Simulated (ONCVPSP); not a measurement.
**An ONCV potential for gadolinium, from input to tests**

Task: generate the file, and judge it by its errors in other configurations, its logarithmic derivatives, its ghosts and its cutoff.

The numbers are computed with ONCVPSP 4.0.1.1 (patched build) (PBE, scalar-relativistic, spin-unpolarised reference atom).

**1. Settings**

Typed settings, in words:

- element: gadolinium (Gd, Z = 64)
- type: optimised norm-conserving Vanderbilt (ONCV)
- frozen core: [Kr]
- valence charge: 28
- reference configuration: 4d10 4f6.5 5s2 5p6 5d1.5 6s2
- partial waves: 5s+6s: rc 1.85 bohr, ncon 4, nbas 9, qcut 6 1/bohr, 2 projectors; 5p: rc 1.50 bohr, ncon 4, nbas 8, qcut 5.4 1/bohr, 2 projectors, debl 0.5 Ha; 4d+5d: rc 1.20 bohr, ncon 3, nbas 7, qcut 13.8 1/bohr, 2 projectors; 4f: rc 1.50 bohr, ncon 5, nbas 9, qcut 10.8 1/bohr, 2 projectors, debl 0.9 Ha
- local potential: polynomial inside 1.00 bohr (lpopt 5, dvloc0 6 Ha)
- core correction: not asked for

The nodes and maxima of the atom's own shells, from an earlier all-electron run, set the scale for the radii.

All-electron outer shells of the reference configuration (PBE, scalar-relativistic, ld1.x):

```
shell  level (eV)  outermost node (bohr)  outermost maximum (bohr)
   4p     -280.32                   0.29                      0.54
   4d     -151.48                   0.27                      0.56
   5s      -51.54                   0.65                      1.20
   5p      -28.68                   0.70                      1.34
   4f      -11.89                      –                      0.56
   6s       -4.28                   1.59                      3.33
   5d       -3.06                   0.79                      1.90
   6p       -1.36                   1.90                      4.44
```

**2. Generating the potential**

File Gd.dat:

```
# ATOM AND REFERENCE CONFIGURATION
# atsym  z   nc   nv     iexc    psfile
  Gd 64.00    8    6        4      upf
#
#   n    l    f
    1    0    2.00
    2    0    2.00
    2    1    6.00
    3    0    2.00
    3    1    6.00
    3    2   10.00
    4    0    2.00
    4    1    6.00
    4    2   10.00
    4    3    6.50
    5    0    2.00
    5    1    6.00
    5    2    1.50
    6    0    2.00
#
# PSEUDOPOTENTIAL AND OPTIMIZATION
# lmax
    3
#
#   l,   rc,      ep,       ncon, nbas, qcut
    0    1.85    0.00    4    9    6.00
    1    1.50    0.00    4    8    5.40
    2    1.20    0.00    3    7   13.80
    3    1.50    0.00    5    9   10.80
#
# LOCAL POTENTIAL
# lloc, lpopt,  rc(5),   dvloc0
    4    5    1.00    6.00
#
# VANDERBILT-KLEINMAN-BYLANDER PROJECTORs
# l, nproj, debl
    0    2    0.50
    1    2    0.50
    2    2    2.30
    3    2    0.90
#
# MODEL CORE CHARGE
# icmod, fcfact, rcfact
    0    0.00    0.00
#
# LOG DERIVATIVE ANALYSIS
# epsh1, epsh2, depsh
   -7.00    5.00    0.04
#
# OUTPUT GRID
# rlmax, drl
    6.00    0.01
#
# TEST CONFIGURATIONS
# ncnf
    4
# nvcnf
#   n    l    f
    6
    4    2   10.00
    4    3    7.00
    5    0    2.00
    5    1    6.00
    5    2    1.00
    6    0    2.00
#
    6
    4    2   10.00
    4    3    7.00
    5    0    2.00
    5    1    6.00
    5    2    1.00
    6    0    1.00
#
    6
    4    2   10.00
    4    3    7.00
    5    0    2.00
    5    1    6.00
    5    2    1.00
    6    0    0.00
#
    6
    4    2   10.00
    4    3    7.00
    5    0    2.00
    5    1    6.00
    5    2    2.00
    6    0    1.00
#
```

On the command line:

```sh
$ oncvpsp.x < Gd.dat > Gd.out
```

What the program wrote to Gd.out (without the consistency checks and plot data):

```text
ONCVPSP  (Optimized Norm-Conservinng Vanderbilt PSeudopotential)
scalar-relativistic version 4.0.1.1, modified

#   n    l    f        energy (Ha)
    1    0    2.00    -1.8414524E+03
    2    0    2.00    -3.0416655E+02
    2    1    6.00    -2.7067012E+02
    3    0    2.00    -6.7559584E+01
    3    1    6.00    -5.7184684E+01
    3    2   10.00    -4.3495423E+01
    4    0    2.00    -1.3724459E+01
    4    1    6.00    -1.0301414E+01
    4    2   10.00    -5.5666507E+00
    4    3    6.50    -4.3691580E-01
    5    0    2.00    -1.8940137E+00
    5    1    6.00    -1.0538025E+00
    5    2    1.50    -1.1239168E-01
    6    0    2.00    -1.5736199E-01

Reference configufation results
  iterations    30
  all-electron total energy (Ha)   -1.12709814D+04

Begin loop to  construct optimized pseudo wave functions
and semi-local pseudopoentials for all angular momenta

Calculating optimized projector #   1

 for l=   0

    Fraction of norm inside rc  0.884823
    Optimizing pswf for qcut=   6.01 a_B^-1,  ecut=  18.07 Ha
    Residual kinetic energy error=  2.66D-05 Ha

    Energy error per electron        Cutoff
         Ha          eV             Ha
         0.01000     0.27211       11.00
         0.00100     0.02721       14.09
         0.00010     0.00272       16.69
         0.00001     0.00027       34.09

Calculating optimized projector #   2

 for l=   0

    Fraction of norm inside rc  0.043566
    Optimizing pswf for qcut=   6.01 a_B^-1,  ecut=  18.07 Ha
    Residual kinetic energy error=  1.12D-05 Ha

    Energy error per electron        Cutoff
         Ha          eV             Ha
         0.01000     0.27211        8.37
         0.00100     0.02721       12.65
         0.00010     0.00272       15.72
         0.00001     0.00027       18.61

WARNING wellstate: negative energy specified for n= 6 l=  1
WARNING scattering state with energy  0.25000000
WARNING will be used for the first projector

   Wellstate for l =  1  n =  6
     eigenvalue =   0.2500
     asymptotic potential =   0.7500
     half-point radius =  4.2454

Calculating optimized projector #   1

 for l=   1

    Fraction of norm inside rc  0.515190
    Optimizing pswf for qcut=   5.41 a_B^-1,  ecut=  14.61 Ha
    Residual kinetic energy error=  4.43D-03 Ha

    Energy error per electron        Cutoff
         Ha          eV             Ha
         0.01000     0.27211       12.26
         0.00100     0.02721       43.32
         0.00010     0.00272       86.40
         0.00001     0.00027      100.83

Calculating optimized projector #   2

 for l=   1

    Fraction of norm inside rc  0.086629
    Optimizing pswf for qcut=   5.41 a_B^-1,  ecut=  14.61 Ha
    Residual kinetic energy error=  1.61D-03 Ha

    Energy error per electron        Cutoff
         Ha          eV             Ha
         0.01000     0.27211        6.14
         0.00100     0.02721       16.06
         0.00010     0.00272       53.42
         0.00001     0.00027      117.46

Calculating optimized projector #   1

 for l=   2

    Fraction of norm inside rc  0.976671
    Optimizing pswf for qcut=  13.80 a_B^-1,  ecut=  95.24 Ha
    Residual kinetic energy error=  9.35D-07 Ha

    Energy error per electron        Cutoff
         Ha          eV             Ha
         0.01000     0.27211       63.19
         0.00100     0.02721       73.58
         0.00010     0.00272       81.47
         0.00001     0.00027       87.99

Calculating optimized projector #   2

 for l=   2

    Fraction of norm inside rc  0.055721
    Optimizing pswf for qcut=  13.80 a_B^-1,  ecut=  95.24 Ha
    Residual kinetic energy error=  5.34D-07 Ha

    Energy error per electron        Cutoff
         Ha          eV             Ha
         0.01000     0.27211       53.43
         0.00100     0.02721       67.13
         0.00010     0.00272       78.06
         0.00001     0.00027       86.04

   Wellstate for l =  3  n =  5
     eigenvalue =   0.4631
     asymptotic potential =   0.9631
     half-point radius =  5.8267

Calculating optimized projector #   1

 for l=   3

    Fraction of norm inside rc  0.917522
    Optimizing pswf for qcut=  10.81 a_B^-1,  ecut=  58.43 Ha
    Residual kinetic energy error=  8.24D-04 Ha

    Energy error per electron        Cutoff
         Ha          eV             Ha
         0.01000     0.27211       50.86
         0.00100     0.02721       58.52
         0.00010     0.00272      138.06
         0.00001     0.00027      157.52

Calculating optimized projector #   2

 for l=   3

    Fraction of norm inside rc  0.020215
    Optimizing pswf for qcut=  10.81 a_B^-1,  ecut=  58.43 Ha
    Residual kinetic energy error=  8.65D-05 Ha

    Energy error per electron        Cutoff
         Ha          eV             Ha
         0.01000     0.27211       40.80
         0.00100     0.02721       50.55
         0.00010     0.00272       58.24
         0.00001     0.00027      105.43

Construct Vanderbilt / Kleinmman-Bylander projectors

B matrix Hermiticity error, ll=   0
   1   2    1.5358E-04

  Orthonormal projector coefficients  1.2759E+01  1.4341E+00

B matrix Hermiticity error, ll=   1
   1   2    1.3994E-04

  Orthonormal projector coefficients  1.1046E+01  2.7712E+00

B matrix Hermiticity error, ll=   2
   1   2    1.1064E-03

  Orthonormal projector coefficients -1.1569E+01 -3.6722E+00

B matrix Hermiticity error, ll=   3
   1   2    9.1351E-05

  Orthonormal projector coefficients -1.3048E+01 -5.1568E+00

Pseudoatom total energy -370.167318

Diagnostic tests using Vanderbilt-Kleinman-Bylander pseudopotentials
  1 or more projectors used as specified by nproj input data

   l    rcore       rmatch      e in        delta e   norm test  slope test

   0   1.8535834   1.9098622  -1.8940137   0.0000098   1.0002601   1.0002671
   0   1.8535834   1.9098622  -0.1573620   0.0000029   1.0000427   1.0000349

   1   1.5034286   1.5490760  -1.0538025  -0.0000102   1.0001050   1.0001357
   1   1.5034286   1.5490760   0.2500000   0.0000017   1.0003082   1.0003082

   2   1.2049181   1.2415020  -5.5666507  -0.0000216   1.0004924   1.0004965
   2   1.2049181   1.2415020  -0.1123917   0.0000331   1.0001444   1.0001396

   3   1.5034286   1.5490760  -0.4369158  -0.0000021   1.0002870   1.0002953
   3   1.5034286   1.5490760   0.4630842   0.0000129   1.0004093   1.0004093

 Testing for bound ghosts
   n   l    E NL Schr. Eq   E Basis Diag.   E Cutoff

       0                       -2.223068    101.89  WARNING - GHOST(-)
   1   0       -1.894004       -1.893996    101.89
   2   0       -0.157359       -0.089616    101.89

   2   1       -1.053813       -1.052756    133.49

   3   2       -5.566672       -5.566659    179.89
   4   2       -0.112359        0.026141    179.89

   4   3       -0.436918       -0.436643    218.74

 Testing for highly-localized positive-energy ghosts
       l    <radius>/rc     E Basis Diag.   E Cutoff

       1        0.673144        5.709266    133.49  WARNING - GHOST(+)

Test configuration 0

   n   l     f        eae           eps        diff
   1   0  2.0000-1841.45236423
   2   0  2.0000 -304.16655034
   2   1  6.0000 -270.67011854
   3   0  2.0000  -67.55958393
   3   1  6.0000  -57.18468415
   3   2 10.0000  -43.49542316
   4   0  2.0000  -13.72445933
   4   1  6.0000  -10.30141413
   4   2 10.0000   -5.56665074   -5.56667235   -2.16D-05
   4   3  6.5000   -0.43691580   -0.43691792   -2.12D-06
   5   0  2.0000   -1.89401368   -1.89400387    9.81D-06
   5   1  6.0000   -1.05380252   -1.05381271   -1.02D-05
   5   2  1.5000   -0.11239168   -0.11235855    3.31D-05
   6   0  2.0000   -0.15736199   -0.15735904    2.95D-06

    Total energies and differences
      AE_ref= -1.12709814D+04  AE_tst= -1.12709814D+04  dif=  0.00D+00
      PS_ref= -3.70167318D+02  PS_tst= -3.70167318D+02  dif=  2.05D-10
      PSP excitation error= -2.05D-10

Test configuration 1

   n   l     f        eae           eps        diff
   1   0  2.0000-1841.32329295
   2   0  2.0000 -304.02607810
   2   1  6.0000 -270.53147182
   3   0  2.0000  -67.40048395
   3   1  6.0000  -57.02597185
   3   2 10.0000  -43.33848399
   4   0  2.0000  -13.57659179
   4   1  6.0000  -10.15724169
   4   2 10.0000   -5.42852876   -5.43273227   -4.20D-03
   4   3  7.0000   -0.31960196   -0.32954001   -9.94D-03
   5   0  2.0000   -1.82793988   -1.82467867    3.26D-03
   5   1  6.0000   -1.00195343   -1.00155576    3.98D-04
   5   2  1.0000   -0.09308578   -0.09274273    3.43D-04
   6   0  2.0000   -0.15162985   -0.15155809    7.18D-05

    Total energies and differences
      AE_ref= -1.12709814D+04  AE_tst= -1.12711197D+04  dif= -1.38D-01
      PS_ref= -3.70167318D+02  PS_tst= -3.70307575D+02  dif= -1.40D-01
      PSP excitation error=  1.94D-03

Test configuration 2

   n   l     f        eae           eps        diff
   1   0  2.0000-1841.55764028
   2   0  2.0000 -304.25927841
   2   1  6.0000 -270.76474124
   3   0  2.0000  -67.63334664
   3   1  6.0000  -57.25884306
   3   2 10.0000  -43.57134549
   4   0  2.0000  -13.80953925
   4   1  6.0000  -10.39020297
   4   2 10.0000   -5.66145858   -5.66593651   -4.48D-03
   4   3  7.0000   -0.55235424   -0.56243735   -1.01D-02
   5   0  2.0000   -2.06090639   -2.05758926    3.32D-03
   5   1  6.0000   -1.23463532   -1.23407302    5.62D-04
   5   2  1.0000   -0.30882791   -0.30823739    5.91D-04
   6   0  1.0000   -0.34088189   -0.34066125    2.21D-04

    Total energies and differences
      AE_ref= -1.12709814D+04  AE_tst= -1.12708755D+04  dif=  1.06D-01
      PS_ref= -3.70167318D+02  PS_tst= -3.70063439D+02  dif=  1.04D-01
      PSP excitation error=  2.02D-03

Test configuration 3

   n   l     f        eae           eps        diff
   1   0  2.0000-1841.83372001
   2   0  2.0000 -304.53364645
   2   1  6.0000 -271.03922720
   3   0  2.0000  -67.90680933
   3   1  6.0000  -57.53232382
   3   2 10.0000  -43.84486862
   4   0  2.0000  -14.08317225
   4   1  6.0000  -10.66389317
   4   2 10.0000   -5.93516214   -5.94052955   -5.37D-03
   4   3  7.0000   -0.82556784   -0.83621908   -1.07D-02
   5   0  2.0000   -2.33421192   -2.33091260    3.30D-03
   5   1  6.0000   -1.50610298   -1.50540589    6.97D-04
   5   2  1.0000   -0.55777293   -0.55693066    8.42D-04

    Total energies and differences
      AE_ref= -1.12709814D+04  AE_tst= -1.12704308D+04  dif=  5.51D-01
      PS_ref= -3.70167318D+02  PS_tst= -3.69618962D+02  dif=  5.48D-01
      PSP excitation error=  2.21D-03

Test configuration 4

   n   l     f        eae           eps        diff
   1   0  2.0000-1841.27400983
   2   0  2.0000 -303.97428389
   2   1  6.0000 -270.47974765
   3   0  2.0000  -67.34980394
   3   1  6.0000  -56.97528264
   3   2 10.0000  -43.28751924
   4   0  2.0000  -13.52551542
   4   1  6.0000  -10.10594819
   4   2 10.0000   -5.37675245   -5.38060448   -3.85D-03
   4   3  7.0000   -0.26770529   -0.27733954   -9.63D-03
   5   0  2.0000   -1.77496752   -1.77233864    2.63D-03
   5   1  6.0000   -0.95289097   -0.95275955    1.31D-04
   5   2  2.0000   -0.06423615   -0.06404256    1.94D-04
   6   0  1.0000   -0.13505077   -0.13510020   -4.94D-05

    Total energies and differences
      AE_ref= -1.12709814D+04  AE_tst= -1.12710546D+04  dif= -7.33D-02
      PS_ref= -3.70167318D+02  PS_tst= -3.70242173D+02  dif= -7.49D-02
      PSP excitation error=  1.60D-03
```

Wall time 6.1 s (1 thread of Neoverse-V2, shared host).

The projector energies used in the p channel were -1.054, 0.250 Ha; the program set a typed value aside.

All-electron and pseudo partial waves u(r) = r·R(r), from the program's wave files:

```
r (bohr)    5p AE   5p PS   4f AE   4f PS
   0.093  -0.0109  0.0079  0.0643  0.0019
   0.185   0.3178  0.0301  0.3396  0.0267
   0.278  -0.0002  0.0653  0.6737  0.1199
   0.370  -0.3621  0.1131  0.9223  0.3119
   0.463  -0.4829  0.1774  1.0600  0.5957
   0.555  -0.3776  0.2575  1.1019  0.9026
   0.648  -0.1465  0.3512  1.0807  1.1550
   0.740   0.1184  0.4496  1.0240  1.2833
   0.833   0.3691  0.5498  0.9490  1.2697
   0.925   0.5750  0.6478  0.8685  1.1427
   1.018   0.7324  0.7440  0.7875  0.9601
   1.110   0.8395  0.8294  0.7109  0.7892
   1.203   0.9045  0.8948  0.6387  0.6612
   1.295   0.9333  0.9296  0.5731  0.5762
   1.388   0.9341  0.9336  0.5127  0.5127
   1.480   0.9139  0.9138  0.4587  0.4585
   1.573   0.8781  0.8780  0.4096  0.4094
   1.665   0.8324  0.8323  0.3660  0.3659
   1.758   0.7799  0.7798  0.3267  0.3266
   1.850   0.7245  0.7244  0.2920  0.2919
   1.943   0.6675  0.6675  0.2607  0.2607
   2.035   0.6118  0.6117  0.2333  0.2332
   2.128   0.5573  0.5572  0.2085  0.2085
   2.220   0.5059  0.5059  0.1868  0.1867
   2.313   0.4572  0.4571  0.1672  0.1672
   2.405   0.4122  0.4122  0.1501  0.1500
```

**3. Transferability, from the output's test configurations**

The tests as a table, with energies relative to 4d10 4f6.5 5s2 5p6 5d1.5 6s2.

```tsv
valence configuration	charge	ΔE all-electron (eV)	error AE − PS (meV)
4d10 4f7 5s2 5p6 5d1 6s2	0	-3.764	+53
4d10 4f7 5s2 5p6 5d1 6s1	+1	2.882	+55
4d10 4f7 5s2 5p6 5d1 6s0	+2	14.982	+60
4d10 4f7 5s2 5p6 5d2 6s1	0	-1.993	+44
```

**4. Does it scatter like the atom?**

Taken from the files of the generation run. The phase is arctan(r·R′/R) of the radial function R, unwrapped, with energies in Ha. A pole is an energy at which the radial function vanishes at the test radius. The pseudo phase is shifted by a multiple of π to meet the all-electron one at the reference energy. Levels narrower than the energy grid can be missing from the poles. The last column is the largest difference on the grid between −0.5 and +0.5 Ha.

| channel | radius (bohr) | reference (Ha) | poles AE | poles PS | window around the reference with phases within 0.05 rad (Ha) | largest difference near zero (rad) |
| --- | --- | --- | --- | --- | --- | --- |
| s | 1.88 | -0.16 | -1.24 | -2.23, -1.24 | above -2.2 | 0.000 |
| p | 1.52 | -1.05 | 1.94 | 1.93 | below 4.5 | 0.000 |
| d | 1.22 | -0.11 | -5.17 | -5.17 | the whole range | 0.000 |
| f | 1.52 | -0.44 | -0.10 | -0.10 | the whole range | 0.000 |

Phases (rad) along the scan:

```
E (Ha)    d AE    d PS    p AE    p PS
 -6.96   1.015   1.015   1.308   1.305
 -6.32   0.464   0.465   1.282   1.280
 -5.68  -1.235  -1.235   1.249   1.247
 -5.04  -1.611  -1.611   1.204   1.202
 -4.40  -1.734  -1.734   1.138   1.136
 -3.76  -1.808  -1.808   1.033   1.031
 -3.12  -1.871  -1.871   0.841   0.839
 -2.48  -1.937  -1.937   0.433   0.432
 -1.84  -2.014  -2.014  -0.325  -0.325
 -1.20  -2.116  -2.116  -0.937  -0.937
 -0.56  -2.262  -2.262  -1.226  -1.226
  0.08  -2.490  -2.490  -1.373  -1.373
  0.72  -2.848  -2.848  -1.463  -1.463
  1.36  -3.326  -3.325  -1.526  -1.526
  2.00  -3.764  -3.762  -1.575  -1.576
  2.64  -4.058  -4.056  -1.618  -1.620
  3.28  -4.241  -4.239  -1.661  -1.666
  3.92  -4.360  -4.358  -1.706  -1.721
  4.56  -4.443  -4.440  -1.760  -1.813
```

**5. Convergence and ghost test**

From the same output: the cutoffs (Ha) at which the residual kinetic energy of the hardest occupied pseudo-wave falls to 1 and 0.1 mHa per electron are 74 Ha and 138 Ha.

The program's own ghost test: GHOST(-) flagged for s at -60.5 eV; GHOST(+) flagged for p at 155.4 eV.

Cutoff (Ha) at which the first wave of each channel reaches a given error (Ha per electron):

```
  error     s      p     d      f
1.0e-02  11.0   12.3  63.2   50.9
3.2e-03  12.7   16.2  68.4   54.1
1.0e-03  14.1   43.3  73.6   58.5
3.2e-04  15.5   77.0  77.8   93.7
1.0e-04  16.7   86.4  81.5  138.1
3.2e-05  17.9   92.7  84.9  149.4
1.0e-05  34.1  100.8  88.0  157.5
```

**6. What came out**

| quantity | value |
| --- | --- |
| cutoffs for 1 and 0.1 mHa per electron, occupied waves | 74 Ha and 138 Ha |
| bound ghosts | s at -60.49 eV |
| GHOST(+) flags | p at 155 eV |
| largest test error (AE − PS) | +60 meV, for 4d10 4f7 5s2 5p6 5d1 6s0 |
| largest phase difference near zero energy, channels read | 0.000 rad |
| projector energies reset by the program | p: -1.054, 0.250 Ha |

What this shows: It has a bound ghost (s), a state that the atom doesn't have, and that rules the file out. The worst unpolarised test, 4d10 4f7 5s2 5p6 5d1 6s0, is off by 60 meV on 15.0 eV; by total energies transferability rates as fair. It counts as very hard, with 74 Ha needed at the looser tolerance. Near zero energy the phases of the channels with partial waves agree within 0.001 rad. The pseudo curves have a pole with no partner nearby in the atom's: s at -2.23 Ha. The program also flags highly localised states, GHOST(+) (p). All of this concerns the isolated atom, not yet a solid.
